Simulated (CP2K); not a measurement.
# PM3 run of C3H8Si (SiH2Me(vinyl))

What is the vertical electron affinity of C3H8Si (SiH2Me(vinyl)) at PM3? 

Program for the calculation: CP2K 2026.2.

1 further run of the same task is left out (it didn't finish).

### Step 1. The system as given

C3H8Si has 12 atoms, charge 0, and is taken as a singlet. SMILES: `[H][Si]([H])(C)C=C`. The shape is that of a GFN2-xTB optimisation. This is one conformer, not always the lowest.

Bond lengths: Si1–C4 1.900 Å, Si1–C8 1.885 Å, C8–C9 1.324 Å, Si1–H2 1.468 Å, Si1–H3 1.471 Å, C4–H5 1.086 Å, C4–H6 1.087 Å, C4–H7 1.087 Å, C8–H10 1.085 Å, C9–H11 1.078 Å, C9–H12 1.080 Å. Some angles: C4–Si1–C8 109.0°, Si1–C8–C9 125.1°, Si1–C4–H5 111.0°, Si1–C4–H6 111.5°, Si1–C4–H7 111.4°, H2–Si1–C4 110.0°, H2–Si1–C8 109.8°, H3–Si1–C4 109.4°, H3–Si1–C8 108.8°, Si1–C8–H10 117.0°.

### Step 2. A single-point energy at PM3

The input, mol.inp:

```
&GLOBAL
 PROJECT_NAME mol
 RUN_TYPE ENERGY
 PRINT_LEVEL MEDIUM
&END
&FORCE_EVAL
 METHOD QS
 &DFT
  CHARGE 0
  MULTIPLICITY 1
  &QS
   METHOD PM3
   EPS_DEFAULT 1.0E-10
   &SE
    &COULOMB
     CUTOFF [angstrom] 50
     RC_RANGE [angstrom] 0
    &END
    &EXCHANGE
     CUTOFF [angstrom] 50
     RC_RANGE [angstrom] 0
    &END
   &END
  &END
  &POISSON
   PERIODIC NONE
   POISSON_SOLVER ANALYTIC
  &END
  &SCF
   SCF_GUESS ATOMIC
   EPS_SCF 1.0E-06
   MAX_SCF 150
   ADDED_MOS 2
   &DIAGONALIZATION
    ALGORITHM STANDARD
   &END
   &MIXING
    METHOD DIRECT_P_MIXING
    ALPHA 0.4
   &END
  &END
  &PRINT
   &MOMENTS
    PERIODIC F
    REFERENCE COM
    MAX_MOMENT 1
   &END
   &MO ON
    ENERGIES T
    OCCUPATION_NUMBERS T
    NDIGITS 6
    &EACH
     QS_SCF 0
    &END
    ADD_LAST NUMERIC
   &END
   &HIRSHFELD OFF
   &END
  &END
 &END
 &SUBSYS
  &CELL
   ABC [angstrom] 11.5 13.7 11.3
   PERIODIC NONE
  &END
  &COORD
   Si     0.770580     0.313760     0.342150
   H      0.639640     0.350980     1.803490
   H      2.189700     0.202550    -0.027920
   C      0.043100     1.896950    -0.416490
   H      0.583360     2.775630    -0.076420
   H     -1.000790     2.025800    -0.143440
   H      0.098330     1.878210    -1.501440
   C     -0.156100    -1.176600    -0.344720
   C     -0.818610    -2.062840     0.381600
   H     -0.141440    -1.312530    -1.420730
   H     -0.870460    -1.986590     1.455760
   H     -1.337300    -2.905320    -0.051840
  &END
  &TOPOLOGY
   &CENTER_COORDINATES
   &END
  &END
 &END
&END
```

The run is started by

```
$ OMP_NUM_THREADS=1 cp2k.psmp -i mol.inp > mol.out 2>&1
```

Log:

```text
CP2K| version string:                                       CP2K version 2026.2
[...]
 GLOBAL| Method name                                                        CP2K
[...]
 GLOBAL| Run type                                                         ENERGY
[...]
                             - Atoms:                                         12
[...]
                             - Spherical basis functions:                     24
[...]
 Number of electrons:                                                         24
[...]
     1 P_Mix/Diag. 0.40E+00    0.0     0.86076299       -13.6595127392 -1.37E+01
[...]
    16 DIIS/Diag.  0.11E-06    0.0     0.00000030       -20.2436308673 -9.90E-12
  *** SCF run converged in    16 steps ***
  Core-core repulsion energy [eV]:                           1313.31912178244056
  Core Hamiltonian energy [eV]:                              -798.79438778687540
  Two-electron integral energy [eV]:                        -2130.76388834955924
  Electronic energy [eV]:                                   -1864.17633196165480
  Total energy [eV]:                                         -550.85721017921446
  Atomic reference energy [eV]:                               551.07109248570373
  Heat of formation [kcal/mol]:                                 4.93224354997434
[...]
 SE_DIPOLE| Moment [Debye]          0.17119034      -0.22720059       0.14734456
 SE_DIPOLE| Derivative [a.u.]       0.00000000       0.00000000       0.00000000
 ENERGY| Total FORCE_EVAL ( QS ) energy [hartree]            -20.243630867251582
[...]
```

Run time: 0.26 s. Hardware: 1 thread of Arm Neoverse V1, shared host.

### Step 3. The doublet anion

The input, run.inp:

```
&GLOBAL
 PROJECT run
 RUN_TYPE ENERGY
 PRINT_LEVEL MEDIUM
&END GLOBAL

&FORCE_EVAL
 METHOD QUICKSTEP
 &DFT
  CHARGE -1
  MULTIPLICITY 2
  SPIN_POLARIZED T
  &QS
   METHOD PM3
   EPS_DEFAULT 1.0E-10
   &SE
    &COULOMB
     CUTOFF [angstrom] 50
     RC_RANGE [angstrom] 0
    &END COULOMB
    &EXCHANGE
     CUTOFF [angstrom] 50
     RC_RANGE [angstrom] 0
    &END EXCHANGE
   &END SE
  &END QS
  # cluster boundary conditions
  &POISSON
   PERIODIC NONE
   POISSON_SOLVER ANALYTIC
  &END POISSON
  &SCF
   SCF_GUESS ATOMIC
   EPS_SCF 1.0E-06
   MAX_SCF 150
   ADDED_MOS 8
   &DIAGONALIZATION
    ALGORITHM STANDARD
   &END DIAGONALIZATION
   &MIXING
    METHOD DIRECT_P_MIXING
    ALPHA 0.4
   &END MIXING
  &END SCF
  # extra output
  &PRINT
   &MOMENTS
    PERIODIC F
    REFERENCE COM
    MAX_MOMENT 1
   &END MOMENTS
   &MO ON
    ENERGIES T
    OCCUPATION_NUMBERS T
    NDIGITS 6
    &EACH
     QS_SCF 0
    &END EACH
    ADD_LAST NUMERIC
   &END MO
   &HIRSHFELD OFF
   &END HIRSHFELD
  &END PRINT
 &END DFT
 # structure
 &SUBSYS
  # box in angstrom
  &CELL
   ABC 11.5 13.7 11.3
   PERIODIC NONE
  &END CELL
  &COORD
   Si     0.770580     0.313760     0.342150
   H      0.639640     0.350980     1.803490
   H      2.189700     0.202550    -0.027920
   C      0.043100     1.896950    -0.416490
   H      0.583360     2.775630    -0.076420
   H     -1.000790     2.025800    -0.143440
   H      0.098330     1.878210    -1.501440
   C     -0.156100    -1.176600    -0.344720
   C     -0.818610    -2.062840     0.381600
   H     -0.141440    -1.312530    -1.420730
   H     -0.870460    -1.986590     1.455760
   H     -1.337300    -2.905320    -0.051840
  &END COORD
  &TOPOLOGY
   &CENTER_COORDINATES
   &END CENTER_COORDINATES
  &END TOPOLOGY
 &END SUBSYS
&END FORCE_EVAL
```

The run is started by

```
$ OMP_NUM_THREADS=1 cp2k.psmp run.inp > run.out
```

Log:

```text
CP2K| version string:                                       CP2K version 2026.2
[...]
 GLOBAL| Method name                                                        CP2K
[...]
 GLOBAL| Run type                                                         ENERGY
[...]
                             - Atoms:                                         12
[...]
                             - Spherical basis functions:                     24
[...]
 Number of electrons:                                                         13
[...]
     1 P_Mix/Diag. 0.40E+00    0.0     0.46322718       -13.8197263384 -1.38E+01
[...]
    57 DIIS/Diag.  0.43E-06    0.0     0.00000066       -20.2275825663 -2.66E-12
  *** SCF run converged in    57 steps ***
  Core-core repulsion energy [eV]:                           1313.31912178244056
  Core Hamiltonian energy [eV]:                              -817.83729805158464
  Two-electron integral energy [eV]:                        -2091.80467486516181
  Electronic energy [eV]:                                   -1863.73963548416555
  Total energy [eV]:                                         -550.42051370172499
  Atomic reference energy [eV]:                               551.07109248570373
  Heat of formation [kcal/mol]:                                15.00270435502316
[...]
 SE_DIPOLE| Moment [Debye]          1.36157439      -0.28720607       0.75327969
 SE_DIPOLE| Derivative [a.u.]       0.00000000       0.00000000       0.00000000
 ENERGY| Total FORCE_EVAL ( QS ) energy [hartree]            -20.227582566298146
[...]
```

It took 0.4 s on 1 thread of Arm Neoverse V1, shared host.

### Step 4. Outcome

At PM3:

```
                                         quantity          value
                     singlet C3H8Si: total energy   -20.24363 Eh
                    singlet C3H8Si: dipole moment         0.32 D
                      singlet C3H8Si: HOMO energy      -10.01 eV
                      singlet C3H8Si: LUMO energy        0.73 eV
                    singlet C3H8Si: HOMO–LUMO gap       10.75 eV
                singlet C3H8Si: heat of formation   4.9 kcal/mol
                      doublet anion: total energy   -20.22758 Eh
doublet anion: HOMO energy (highest over α and β)        0.14 eV
 doublet anion: LUMO energy (lowest over α and β)        5.80 eV
                 doublet anion: heat of formation  15.0 kcal/mol
vertical electron affinity (to the doublet anion)      -0.437 eV
```

**Reading.** The anion lies 0.44 eV (42.1 kJ/mol) above the neutral: the electron isn't bound at this level. The HOMO (doublet anion) lies at positive energy, 0.14 eV: the electron is unbound at this level or held by a compact basis; values depend on the basis.
